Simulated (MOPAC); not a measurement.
# doublet [C2H5FGe2]+ at PM6-DH2X (COSMO methanol)

We compute a geometry optimisation of doublet [C2H5FGe2]+. 

Program for the calculation: MOPAC 23.2.5.

7 further runs of the same task are left out: 2 that didn't finish, 5 set aside as unsound or not needed.

## (1) The molecule

[C2H5FGe2]+: 10 atoms, total charge +1, spin state doublet. As SMILES of the parent species, `[F][GeH2][C]#[C][GeH3]`. Geometry: a rough force-field guess. That shape belongs to the parent species and isn't relaxed for this state. The run starts from this shape.

Bond lengths: F1–Ge2 1.695 Å, Ge2–C3 1.877 Å, C3–C4 1.234 Å, C4–Ge5 1.871 Å, Ge2–H6 1.534 Å, Ge2–H7 1.570 Å, Ge5–H8 1.553 Å, Ge5–H9 1.554 Å, Ge5–H10 1.561 Å. Some angles: F1–Ge2–C3 108.7°, Ge2–C3–C4 174.3°, C3–C4–Ge5 172.9°, F1–Ge2–H6 108.8°, F1–Ge2–H7 111.2°, C3–Ge2–H6 110.0°, C3–Ge2–H7 109.3°, C4–Ge5–H8 110.9°, C4–Ge5–H9 113.0°, C4–Ge5–H10 108.7°.

## (2) A structure relaxation at PM6-DH2X (COSMO methanol)

mol.xyz

```xyz
10
C2H5FGe2, PM6-DH2X
F     -1.928100     0.229300    -2.849300
Ge    -0.310800    -0.109300    -2.473200
C     -0.097600    -0.032300    -0.609800
C      0.163200     0.023100     0.594700
Ge     0.333000     0.077900     2.457100
H      0.030800    -1.515200    -2.982200
H      0.657300     0.925300    -3.149300
H     -0.476400     1.262200     3.052100
H     -0.119500    -1.239000     3.147300
H      1.831300     0.326700     2.815700
```

job.mop

```
EPS=32.6 GNORM=0.1 DOUBLET EF CHARGE=1 CYCLES=200 PM6-DH2X THREADS=1 AUX(PRECISION=6)
C2H5FGe2, PM6-DH2X

F  -1.92810 1  0.22930 1 -2.84930 1
Ge -0.31080 1 -0.10930 1 -2.47320 1
C  -0.09760 1 -0.03230 1 -0.60980 1
C   0.16320 1  0.02310 1  0.59470 1
Ge  0.33300 1  0.07790 1  2.45710 1
H   0.03080 1 -1.51520 1 -2.98220 1
H   0.65730 1  0.92530 1 -3.14930 1
H  -0.47640 1  1.26220 1  3.05210 1
H  -0.11950 1 -1.23900 1  3.14730 1
H   1.83130 1  0.32670 1  2.81570 1
```

Launch:

```
$ obabel mol.xyz -omop -xk "EPS=32.6 GNORM=0.1 DOUBLET EF CHARGE=1 CYCLES=200 PM6-DH2X THREADS=1 AUX(PRECISION=6)" -O job.mop
$ mopac job.mop
```

job.out:

```text
MOPAC v23.2.5
PM6-DH2X CALCULATION RESULTS
[...]
 *  GNORM      - EXIT WHEN GRADIENT NORM DROPS BELOW 0.100
[...]
           Empirical Formula: C2 H5 F Ge2  =    10 atoms
      MOLECULAR POINT GROUP   :   C1
[...]
 CYCLE:     1 TIME:   0.016 TIME LEFT:  2.00D  GRAD.:   208.474 HEAT:  183.6313
[...]
 CYCLE:    44 TIME:   0.016 TIME LEFT:  2.00D  GRAD.:     1.639 HEAT:  166.4552
[...]
     SCF FIELD WAS ACHIEVED
[...]
          FINAL HEAT OF FORMATION =        166.45247 KCAL/MOL =     696.43715 KJ/MOL
          VAN DER WAALS AREA      =        160.01 SQUARE ANGSTROMS
          DIELECTRIC ENERGY       =         -2.64985 EV
          COSMO AREA              =        160.01 SQUARE ANGSTROMS
          COSMO VOLUME            =        150.28 CUBIC ANGSTROMS
          GRADIENT NORM           =          0.39873          =       0.12609 PER ATOM
          IONIZATION POTENTIAL    =         11.512042 EV
          ALPHA SOMO LUMO (EV)    =        -11.647 -1.199
          BETA  SOMO LUMO (EV)    =        -11.512 -4.016
          NO. OF ALPHA ELECTRONS  =         14
          NO. OF BETA  ELECTRONS  =         13
          MOLECULAR WEIGHT        =        193.2399         POINT GROUP:  C1
[...]
                             CARTESIAN COORDINATES
   1    F       -1.962794902     0.266064892    -2.598841147
   2   Ge       -0.224405753    -0.135728723    -2.547113647
   3    C        0.009622690    -0.069388587    -0.684625636
   4    C        0.135516888     0.000457932     0.619634392
   5   Ge        0.306420381     0.104562706     2.475866154
   6    H       -0.149516449    -1.562488786    -3.000304260
   7    H        0.459128472     1.044347563    -3.168368934
   8    H       -0.591820925     1.261921256     2.897773991
   9    H       -0.214385692    -1.252520748     2.953392898
  10    H        1.788530895     0.313331572     2.753953110
           Empirical Formula: C2 H5 F Ge2  =    10 atoms
[...]
              NET ATOMIC CHARGES AND DIPOLE CONTRIBUTIONS
  ATOM NO.   TYPE          CHARGE      No. of ELECS.   s-Pop       p-Pop
    1          F          -0.538428        7.5384     1.96552     5.57291
    2         Ge           0.863552        3.1364     1.17296     1.96349
    3          C          -0.020766        4.0208     1.33881     2.68195
    4          C           0.129033        3.8710     1.31317     2.55780
    5         Ge           0.079685        3.9203     1.18822     2.73209
    6          H           0.068025        0.9320     0.93198
    7          H           0.067799        0.9322     0.93220
    8          H           0.115002        0.8850     0.88500
    9          H           0.126748        0.8733     0.87325
   10          H           0.109350        0.8906     0.89065
 DIPOLE           X         Y         Z       TOTAL
 POINT-CHG.     5.631    -1.319     1.703     6.030
 HYBRID        -0.487     0.092     0.094     0.505
 SUM            5.144    -1.227     1.797     5.585
[...]
                    (S**2)  =    0.751963
[...]
 * JOB ENDED NORMALLY *
[...]
```

Run time: 0.75 s. Hardware: 1 thread of Arm Neoverse N1, shared host.

Step by step:

| step | energy from the first frame kept (eV) | largest force (eV/Å) |
| --- | --- | --- |
| 0 | 0.0000 | 5.8206 |
| 2 | -0.5597 | 4.6927 |
| 4 | -0.6397 | 0.4765 |
| 6 | -0.7030 | 0.9906 |
| 8 | -0.7298 | 0.5032 |
| 10 | -0.7357 | 0.1002 |
| 12 | -0.7394 | 0.1649 |
| 14 | -0.7401 | 0.0769 |
| 16 | -0.7410 | 0.0633 |
| 18 | -0.7420 | 0.1052 |
| 20 | -0.7437 | 0.1894 |
| 22 | -0.7443 | 0.1212 |
| 24 | -0.7441 | 0.0377 |
| 26 | -0.7442 | 0.0214 |
| 28 | -0.7443 | 0.0187 |
| 30 | -0.7449 | 0.0075 |
| 32 | -0.7449 | 0.0137 |
| 34 | -0.7447 | 0.0268 |
| 36 | -0.7449 | 0.0116 |
| 38 | -0.7449 | 0.0175 |
| 40 | -0.7448 | 0.0096 |
| 42 | -0.7448 | 0.0720 |
| 43 | -0.7448 | 0.0401 |

After the run. Bond lengths: F1–Ge2 1.785 Å, Ge2–C3 1.878 Å, C3–C4 1.312 Å, C4–Ge5 1.867 Å, Ge2–H6 1.499 Å, Ge2–H7 1.499 Å, Ge5–H8 1.525 Å, Ge5–H9 1.530 Å, Ge5–H10 1.522 Å. Some angles: F1–Ge2–C3 98.2°, Ge2–C3–C4 178.1°, C3–C4–Ge5 179.7°, F1–Ge2–H6 104.7°, F1–Ge2–H7 104.8°, C3–Ge2–H6 109.1°, C3–Ge2–H7 109.1°, C4–Ge5–H8 105.3°, C4–Ge5–H9 103.3°, C4–Ge5–H10 106.2°.

## (3) Results

At PM6-DH2X (COSMO methanol):

| quantity | value |
| --- | --- |
| HOMO energy (over α and β) | -11.51 eV |
| LUMO energy (over α and β) | -4.02 eV |
| heat of formation | 166.5 kcal/mol |
| ⟨S²⟩ | 0.752 |

What this shows: At the final geometry: Bond lengths: F1–Ge2 1.785 Å, Ge2–C3 1.878 Å, C3–C4 1.312 Å, C4–Ge5 1.867 Å, Ge2–H6 1.499 Å, Ge2–H7 1.499 Å, Ge5–H8 1.525 Å, Ge5–H9 1.530 Å, Ge5–H10 1.522 Å. Some angles: F1–Ge2–C3 98.2°, Ge2–C3–C4 178.1°, C3–C4–Ge5 179.7°, F1–Ge2–H6 104.7°, F1–Ge2–H7 104.8°, C3–Ge2–H6 109.1°, C3–Ge2–H7 109.1°, C4–Ge5–H8 105.3°, C4–Ge5–H9 103.3°, C4–Ge5–H10 106.2°. The optimisation stopped short of its gradient threshold. The optimisation took 43 steps and changed the energy by -0.745 eV.
